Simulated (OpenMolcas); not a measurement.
# CH2ClNSi (SMILES N#C[SiH2]Cl): a chain of runs

We compute the energy (HF/ANO-RCC-MB), then the energy (CASSCF(2,2)/ANO-RCC-VDZP), then an energy scan (CASPT2(2,2)/ANO-RCC-VDZP), then an energy scan (SC-NEVPT2(2,2)/ANO-RCC-VDZP), then the energy along one coordinate (MC-PDFT[tPBE](2,2)/ANO-RCC-VDZP) of CH2ClNSi. 

The results are computed with OpenMolcas 26.06.

### Step 1. The structure to begin with

CH2ClNSi has 6 atoms, charge 0, and is taken as a singlet. SMILES: `N#C[SiH2]Cl`. The shape is that of a PBE0-D4/def2-TZVP optimisation.

Bond lengths: N1–C2 1.152 Å, C2–Si3 1.845 Å, Si3–Cl4 2.034 Å, Si3–H5 1.475 Å, Si3–H6 1.475 Å. Angles: N1–C2–Si3 179.0°, C2–Si3–Cl4 108.3°, C2–Si3–H5 107.7°, C2–Si3–H6 107.7°, Cl4–Si3–H5 110.1°, Cl4–Si3–H6 110.1°, H5–Si3–H6 112.8°.

### Step 2. A single-point energy at HF/ANO-RCC-MB (DKH2) (run 1)

Input file coord.xyz:

```xyz
6

N      0.718400    -2.181700     0.871400
C      0.411500    -1.147500     0.468400
Si    -0.052400     0.521300    -0.167200
Cl    -1.890800     0.388400    -1.028300
H      0.951900     0.912500    -1.173900
H     -0.096700     1.443000     0.983200
```

Input file step1.input:

```
&GATEWAY
Coord=coord.xyz
Basis=ANO-RCC-MB
Group=NoSym
&SEWARD
&SCF
PrOrbitals=0
&LOCALISATION
Occupied
Freeze
Pipek-Mezey
&LOCALISATION
FileOrb=$Project.LocOrb
Virtual
Pipek-Mezey
```

On the command line:

```bash
$ export MOLCAS_MEM=1860
$ pymolcas step1.input > step1.log
```

Standard output:

```text
--- Start Module: gateway ---
[...]
--- Stop Module: gateway /rc=_RC_ALL_IS_WELL_ ---
[...]
      Basis functions           30
[...]
       Convergence after  10 Iterations
[...]
::    Total SCF energy                               -843.7773184295
[...]
      Total spin, S                                     0.0000000000
[...]
      Total electronic charge=   46.000000
      Total            charge=   -0.000000
[...]
      Dipole Moment (debye):
      Origin of the operator (angstrom)=   -0.5686   -0.1515   -0.2529
                   X=  1.0611E+00               Y=  2.7871E+00               Z= -1.6841E-01           Total=  2.9870E+00
      Quadrupole Moment (debye*angstrom):
[...]
--- Start Module: localisation ---
[...]
--- Stop Module: localisation /rc=_RC_ALL_IS_WELL_ ---
--- Start Module: localisation ---
[...]
--- Stop Module: localisation /rc=_RC_ALL_IS_WELL_ ---
[...]
```

It took 2.4 s on 1 thread of Intel Xeon 6975P-C (Granite Rapids), shared host; peak memory 0.41 GiB.

### Step 3. A single-point energy at CASSCF(2,2)/ANO-RCC-VDZP (DKH2, RICD fitting) (run 2)

coord.xyz is that of step 2.

Input file step2.input:

```
&GATEWAY
Coord = coord.xyz
Basis = ANO-RCC-MB
Group = NoSym
&SEWARD
&RASSCF
FileOrb = $CurrDir/step1.LocOrb
Alter = 2
1 15 23
1 24 27
Spin = 1
Nactel = 2 0 0
Inactive = 22
Ras2 = 2
OrbListing = Nothing
>>> COPY $Project.RunFile RUNFIL1
>>> COPY $Project.RasOrb INPORB
&GATEWAY
Coord = coord.xyz
Basis = ANO-RCC-VDZP
Group = NoSym
RICD
&SEWARD
>>> COPY $Project.RunFile RUNFIL2
&EXPBAS
&RASSCF
FileOrb = $Project.ExpOrb
Spin = 1
Nactel = 2 0 0
Inactive = 22
Ras2 = 2
OrbListing = Nothing
OrbAppear = Compact
```

On the command line:

```bash
$ export MOLCAS_MEM=1860
$ pymolcas step2.input > step2.log
```

Standard output:

```text
--- Start Module: gateway ---
[...]
      Basis functions           30
[...]
      Number of active orbitals                  2
[...]
      Spin quantum number                      0.0
[...]
      Active orbitals                            2
[...]
      Number of CSFs                             3
[...]
      Number of root(s) required                 1
[...]
      Convergence after  9 iterations
[...]
      printout of CI-coefficients larger than  0.05 for root  1
      energy=    -843.786785
      conf/sym  11     Coeff  Weight
             1  20   0.99644 0.99289
             3  02  -0.08432 0.00711
      Natural orbitals and occupation numbers for root  1
      sym 1:   1.985781   0.014219
      ************************************************************************************************************************
      *                                                    Final results                                                     *
[...]
::    RASSCF root number  1 Total energy:   -843.78678481
[...]
      Basis functions           74
[...]
      Convergence after 17 iterations
[...]
      Natural orbitals and occupation numbers for root  1
      sym 1:   1.987975   0.012025
      ************************************************************************************************************************
      *                                                    Final results                                                     *
[...]
::    RASSCF root number  1 Total energy:   -844.09267461
[...]
      Total electronic charge=   46.000000
      Total            charge=   -0.000000
[...]
      Dipole Moment (debye):
      Origin of the operator (angstrom)=   -0.5686   -0.1515   -0.2529
                   X=  1.7694E-01               Y=  3.1228E+00               Z= -6.8043E-01           Total=  3.2010E+00
      Quadrupole Moment (debye*angstrom):
[...]
```

It took 6.9 s on 1 thread of Intel Xeon 6975P-C (Granite Rapids), shared host; peak memory 0.41 GiB.

### Step 4. The energy along one coordinate at CASPT2(2,2)/ANO-RCC-VDZP (DKH2, RICD fitting, ipea shift 0.25 Eh, pt2 variant SS) (run 3)

Input file step3.input:

```
>>> COPY $CurrDir/step2.RasOrb $Project.RasOrb
>>> ForEach K in (1, 2, 3, 4, 5, 6, 7, 8, 9)

&gateway
  coord = $CurrDir/point$K.xyz
  basis = ANO-RCC-VDZP
  group = NoSym
  ricd

&seward

&rasscf
  fileorb = $Project.RasOrb
  spin = 1
  nactel = 2 0 0
  inactive = 22
  ras2 = 2
  orblisting = Nothing
  orbappear = Compact

&caspt2
  imaginary = 0.2
  frozen = 12
>>> EndDo
```

On the command line:

```bash
$ export MOLCAS_MEM=1860
$ pymolcas step3.input > step3.log
```

Standard output:

```text
[...]
      Basis functions           74
[...]
      Number of active orbitals                  2
[...]
      Spin quantum number                      0.0
[...]
      Active orbitals                            2
[...]
      Number of CSFs                             3
[...]
      Number of root(s) required                 1
[...]
      Convergence after 13 iterations
[...]
      printout of CI-coefficients larger than  0.05 for root  1
      energy=    -844.068711
      conf/sym  11     Coeff  Weight
             1  20   0.99806 0.99613
             3  02  -0.06221 0.00387
      Natural orbitals and occupation numbers for root  1
      sym 1:   1.992260   0.007740
      ************************************************************************************************************************
      *                                                    Final results                                                     *
[...]
::    RASSCF root number  1 Total energy:   -844.06871116
[...]
::    CASPT2 Root  1     Total energy:   -844.58545395
[...]
      Convergence after 14 iterations
[...]
      Natural orbitals and occupation numbers for root  1
      sym 1:   1.987975   0.012025
      ************************************************************************************************************************
      *                                                    Final results                                                     *
[...]
      Convergence after 10 iterations
[...]
      Convergence after 18 iterations
[...]
      Convergence after 14 iterations
[...]
::    RASSCF root number  1 Total energy:   -843.90964441
[...]
::    CASPT2 Root  1     Total energy:   -844.41467942
[...]
      Convergence after 10 iterations
[...]
::    RASSCF root number  1 Total energy:   -843.90751339
[...]
      Reference weight:           0.82260
[...]
::    CASPT2 Root  1     Total energy:   -844.41135789
[...]
```

Wall time 43 s (1 thread of Intel Xeon 6975P-C (Granite Rapids), shared host); peak memory 0.083 GiB.

The scan, from its lowest point:

| Si3–C2 (Å) | energy (kJ/mol) |
| --- | --- |
| 1.661 | 51.1 |
| 1.845 | 0.0 |
| 2.030 | 22.6 |
| 2.306 | 107.0 |
| 2.675 | 233.0 |
| 3.137 | 360.1 |
| 3.690 | 453.5 |
| 4.428 | 499.5 |
| 5.535 | 508.2 |

### Step 5. The energy along one coordinate at SC-NEVPT2(2,2)/ANO-RCC-VDZP (DKH2, RICD fitting, pt2 variant SC-NEVPT2) (run 4)

Input file step4.inp:

```
* CH2ClNSi NEVPT2
>>> COPY $CurrDir/step2.RasOrb $Project.RasOrb
>>> ForEach K in (1, 2, 3, 4, 5, 6, 7, 8, 9)
&GATEWAY
Coord=$CurrDir/point$K.xyz
Basis=ANO-RCC-VDZP
Group=NoSym
RICD
&SEWARD
&RASSCF
FileOrb=$Project.RasOrb
Spin=1
Nactel=2 0 0
Inactive=22
Ras2=2
OrbListing=Nothing
OrbAppear=Compact
&CASPT2
SC-NEVPT2
Frozen=12
>>> EndDo
```

On the command line:

```bash
$ export MOLCAS_MEM=1860
$ pymolcas step4.inp > step4.log
```

Standard output:

```text
--- Start Module: gateway ---
[...]
      Basis functions           74
[...]
      Number of active orbitals                  2
[...]
      Spin quantum number                      0.0
[...]
      Active orbitals                            2
[...]
      Number of CSFs                             3
[...]
      Number of root(s) required                 1
[...]
      Convergence after 13 iterations
[...]
      printout of CI-coefficients larger than  0.05 for root  1
      energy=    -844.068711
      conf/sym  11     Coeff  Weight
             1  20   0.99806 0.99613
             3  02  -0.06221 0.00387
      Natural orbitals and occupation numbers for root  1
      sym 1:   1.992260   0.007740
      ************************************************************************************************************************
      *                                                    Final results                                                     *
[...]
::    RASSCF root number  1 Total energy:   -844.06871116
[...]
::    SC-NEVPT2 Root  1     Total energy:   -844.58125853
[...]
      Convergence after 14 iterations
[...]
      Natural orbitals and occupation numbers for root  1
      sym 1:   1.987975   0.012025
      ************************************************************************************************************************
      *                                                    Final results                                                     *
[...]
      Convergence after 10 iterations
[...]
      Convergence after 18 iterations
[...]
      Convergence after 14 iterations
[...]
::    RASSCF root number  1 Total energy:   -843.90964441
[...]
::    SC-NEVPT2 Root  1     Total energy:   -844.40957945
[...]
      Convergence after 10 iterations
[...]
::    RASSCF root number  1 Total energy:   -843.90751339
[...]
::    SC-NEVPT2 Root  1     Total energy:   -844.40646905
[...]
```

Run time: 38 s. Hardware: 1 thread of Intel Xeon 6975P-C (Granite Rapids), shared host; peak memory 0.083 GiB.

The scan, from its lowest point:

| Si3–C2 (Å) | energy (kJ/mol) |
| --- | --- |
| 1.661 | 51.5 |
| 1.845 | 0.0 |
| 2.030 | 21.6 |
| 2.306 | 104.7 |
| 2.675 | 230.0 |
| 3.137 | 357.6 |
| 3.690 | 454.5 |
| 4.428 | 502.3 |
| 5.535 | 510.4 |

### Step 6. An energy scan at MC-PDFT[tPBE](2,2)/ANO-RCC-VDZP (DKH2, RICD fitting) (run 5)

Input file step5.inp:

```
>>> EXPORT MOLCAS_PRINT=2
>>> COPY $CurrDir/step2.RasOrb $Project.RasOrb
>>> ForEach K in (1, 2, 3, 4, 5, 6, 7, 8, 9)

&GATEWAY
  Coord=$CurrDir/point$K.xyz
  Basis=ANO-RCC-VDZP
  Group=NoSym
  RICD

&SEWARD

&RASSCF
  FileOrb=$Project.RasOrb
  Spin=1
  Nactel=2 0 0
  Inactive=22
  Ras2=2
  OrbListing=Nothing
  OrbAppear=Compact

&MCPDFT
  KSDFT=T:PBE
>>> EndDo
```

On the command line:

```bash
$ export MOLCAS_MEM=1860
$ pymolcas step5.inp > step5.log
```

Standard output:

```text
--- Start Module: gateway ---
[...]
      Basis functions           74
[...]
      Number of active orbitals                  2
[...]
      Spin quantum number                      0.0
[...]
      Active orbitals                            2
[...]
      Number of CSFs                             3
[...]
      Number of root(s) required                 1
[...]
      Convergence after 13 iterations
[...]
      printout of CI-coefficients larger than  0.05 for root  1
      energy=    -844.068711
      conf/sym  11     Coeff  Weight
             1  20   0.99806 0.99613
             3  02  -0.06221 0.00387
      Natural orbitals and occupation numbers for root  1
      sym 1:   1.992260   0.007740
      ************************************************************************************************************************
      *                                                    Final results                                                     *
[...]
::    RASSCF root number  1 Total energy:   -844.06871116
[...]
::    MCPDFT root number  1 Total energy:   -845.41874694
[...]
      Convergence after 14 iterations
[...]
      Natural orbitals and occupation numbers for root  1
      sym 1:   1.987975   0.012025
      ************************************************************************************************************************
      *                                                    Final results                                                     *
[...]
      Convergence after 10 iterations
[...]
      Convergence after 18 iterations
[...]
      Convergence after 14 iterations
[...]
::    RASSCF root number  1 Total energy:   -843.90964441
[...]
::    MCPDFT root number  1 Total energy:   -845.23701703
[...]
      Convergence after 10 iterations
[...]
::    RASSCF root number  1 Total energy:   -843.90751339
[...]
::    MCPDFT root number  1 Total energy:   -845.23231453
[...]
```

Run time: 45 s. Hardware: 1 thread of Intel Xeon 6975P-C (Granite Rapids), shared host; peak memory 0.083 GiB.

The scan, from its lowest point:

| Si3–C2 (Å) | energy (kJ/mol) |
| --- | --- |
| 1.661 | 48.1 |
| 1.845 | 0.0 |
| 2.030 | 22.8 |
| 2.306 | 104.9 |
| 2.675 | 225.9 |
| 3.137 | 346.6 |
| 3.690 | 450.8 |
| 4.428 | 525.2 |
| 5.535 | 537.5 |

### Step 7. Results

| quantity | value |
| --- | --- |
| run 1, HF/ANO-RCC-MB: total energy | -843.77732 Eh |
| run 1, HF/ANO-RCC-MB: dipole moment | 2.99 D |
| run 1, HF/ANO-RCC-MB: HOMO energy | -13.40 eV |
| run 1, HF/ANO-RCC-MB: LUMO energy | 2.54 eV |
| run 1, HF/ANO-RCC-MB: HOMO–LUMO gap | 15.94 eV |
| run 2, CASSCF(2,2)/ANO-RCC-VDZP: total energy | -844.09267 Eh |
| run 2, CASSCF(2,2)/ANO-RCC-VDZP: dipole moment (CASSCF density) | 3.20 D |
| run 3, CASPT2(2,2)/ANO-RCC-VDZP: lowest energy of the scan | -844.60492 Eh |
| run 4, SC-NEVPT2(2,2)/ANO-RCC-VDZP: lowest energy of the scan | -844.60088 Eh |
| run 5, MC-PDFT[tPBE](2,2)/ANO-RCC-VDZP: lowest energy of the scan | -845.43705 Eh |

Mulliken charges (run 1, HF/ANO-RCC-MB) run from -0.32 on Cl4 to +0.71 on Si3. Mulliken charges (run 2, CASSCF(2,2)/ANO-RCC-VDZP) run from -0.27 on Cl4 to +0.71 on Si3.
